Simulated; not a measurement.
**CdIn2O2: a trial structure relaxed**

The task: take a trial cell of CdIn2O2 to zero force and stress.

Method: DFT PBE, scalar-relativistic, plane waves, PAW.

### 1 The starting structure

It takes space group P4/mmm (No. 123, tetragonal). The conventional cell has a = 4.180 Å, b = 4.180 Å, c = 5.886 Å, α = 90.00°, β = 90.00°, γ = 90.00°. Around Cd (site symmetry 4/mmm) lie 4 O at 2.96 Å and 8 In at 3.32 Å. In (site symmetry 4mm) has 2 O at 1.44 to 1.50 Å as nearest neighbours. Around O (site symmetry 4/mmm) lie 2 In at 1.44 Å. Around O (site symmetry 4/mmm) lie 2 In at 1.50 Å.

Structure file:

```cif
data_structure
_symmetry_space_group_name_H-M 'P4/mmm'
_symmetry_Int_Tables_number 123
_cell_length_a 4.1801
_cell_length_b 4.1801
_cell_length_c 5.8863
_cell_angle_alpha 90.000
_cell_angle_beta 90.000
_cell_angle_gamma 90.000
_cell_volume 102.85
loop_
_atom_site_label
_atom_site_type_symbol
_atom_site_symmetry_multiplicity
_atom_site_Wyckoff_symbol
_atom_site_fract_x
_atom_site_fract_y
_atom_site_fract_z
_atom_site_occupancy
Cd1 Cd 1 a 0.00000 0.00000 0.00000 1
In1 In 2 h 0.50000 0.50000 0.74498 1
O1 O 1 d 0.50000 0.50000 0.50000 1
O2 O 1 c 0.50000 0.50000 0.00000 1
```

Recipe of the guess: random cell by space group and Wyckoff sites (P4/mmm, No. 123). Lengths come from tabulated atomic sizes and are only a guess.

### 2 A first look at the guess

Input file input.yaml:

```yaml
crystal:
  lattice:
    - [4.18006207, 0.0, 0.0]
    - [0.0, 4.18006207, 0.0]
    - [0.0, 0.0, 5.8863472]
  atoms:
    - { symbol: Cd, position: [0.0, 0.0, 0.0] }
    - { symbol: In, position: [0.5, 0.5, 0.74497836] }
    - { symbol: In, position: [0.5, 0.5, 0.25502164] }
    - { symbol: O, position: [0.5, 0.5, 0.5] }
    - { symbol: O, position: [0.5, 0.5, 0.0] }
basis:
  ecutwfc: 420
kpoints:
  mp_grid: { grid: [4, 4, 4] }
hamiltonian:
  xc: pbe
scf:
  occupations: { method: gaussian, width: 0.1 }
  lower_state_search: "off"
output:
  forces: true
  stress: true
  eigenvalues: true
```

Command:

```console
$ dft run input.yaml --threads 1 --pin off --max-ram 2560MiB --backend cpu --events-out ev --progress --plain --runs-dir out
```

Output (excerpt; [...] marks lines left out):

```text
[...]
SCF converged after 9 iterations
Free energy (F): -20555.814874 eV
[...]
E sigma→0 (E₀):  -20555.804269 eV
Entropy (-TS):   -0.021210 eV (-4.242 meV/atom)
Fermi energy:    9.676240 eV
[...]
--- Forces (eV/Å), atoms counted from 1 ---
  atom   1  Cd     0.00000000     0.00000000     0.00000000
  atom   2  In    -0.00000000     0.00000000    10.47424771
  atom   3  In     0.00000000     0.00000000   -10.47424771
  atom   4  O     -0.00000000    -0.00000000    -0.00000000
  atom   5  O     -0.00000000    -0.00000000    -0.00000000
[...]
--- Stress (GPa, compression-positive) ---
        4.232703      -0.000000       0.000000
       -0.000000       4.232703      -0.000000
       -0.000000      -0.000000     342.187747
  P = ⅓ Tr σ = 116.8844 GPa (1168.844 kbar)
--- Band table (eV; the first three rows and the last of 18) ---
[...]
```

Run time: 6.3 s. Hardware: 1 thread of Intel Xeon at 2.70GHz, shared host; peak memory 0.41 GiB.

The probe gives pressure 116.9 GPa, largest force 10.47 eV/Å, gap on this mesh none (metal). A guess like this is first relaxed loosely on the coarse mesh.

### 3 Spin check on a coarse mesh

Changes to input.yaml since step 2:

```diff
@@ -9,4 +9,4 @@
     - { symbol: In, position: [0.5, 0.5, 0.25502164] }
-    - { symbol: O, position: [0.5, 0.5, 0.5] }
-    - { symbol: O, position: [0.5, 0.5, 0.0] }
+    - { symbol: O, position: [0.5, 0.5, 0.5], spin: 1.0 }
+    - { symbol: O, position: [0.5, 0.5, 0.0], spin: 1.0 }
 basis:
@@ -24 +24,4 @@
   eigenvalues: true
+  populations: true
+magnetization:
+  spin_polarized: true
```

Command:

```console
$ dft run input.yaml --threads 1 --pin off --max-ram 2560MiB --backend cpu --events-out ev --progress --plain --runs-dir out
```

Output (excerpt; [...] marks lines left out):

```text
[...]
SCF converged after 20 iterations
Magnetization: 0.0003 μB (29.0002 up, 28.9998 down)
Absolute magnetization: 0.0004 μB (∫|ρ↑−ρ↓|, with the PAW one-centre terms)
Spin contamination: 0.0000 ħ² per cell (⟨S²⟩ above its minimum at these occupations)
[...]
       -0.000000       4.232627      -0.000000
       -0.000000      -0.000000     342.186985
  P = ⅓ Tr σ = 116.8841 GPa (1168.841 kbar)
--- Band table (eV; the first three rows and the last of 36) ---
[...]
--- Löwdin populations: 5 sites ---
  site symbol       q [e]    m [muB]
     0     Cd     19.2143    -0.0000
     1     In     12.3454     0.0001
     2     In     12.3454     0.0001
     3      O      6.7902     0.0000
     4      O      6.8374     0.0000
  spilling = 0.008056 (of n_electrons = 58.000000)
```

It took 21 s on 1 thread of Intel Xeon at 2.70GHz, shared host; peak memory 0.45 GiB.

Site by site:

```tsv
atom	Löwdin electrons
Cd1	19.21
In2	12.35
In3	12.35
O4	6.79
O5	6.84
```

The Löwdin counts miss 0.47 of the 58 electrons, which the atomic orbitals do not span, so they are no charges.

The same cell is solved with trial moments on O. The largest site moment that stays is 0.00 μB and the cell's total 0.00 μB. The workflow keeps spin only above 0.25 μB on a site, so the next run goes without spin.

(Continued in part 2 of 3.)
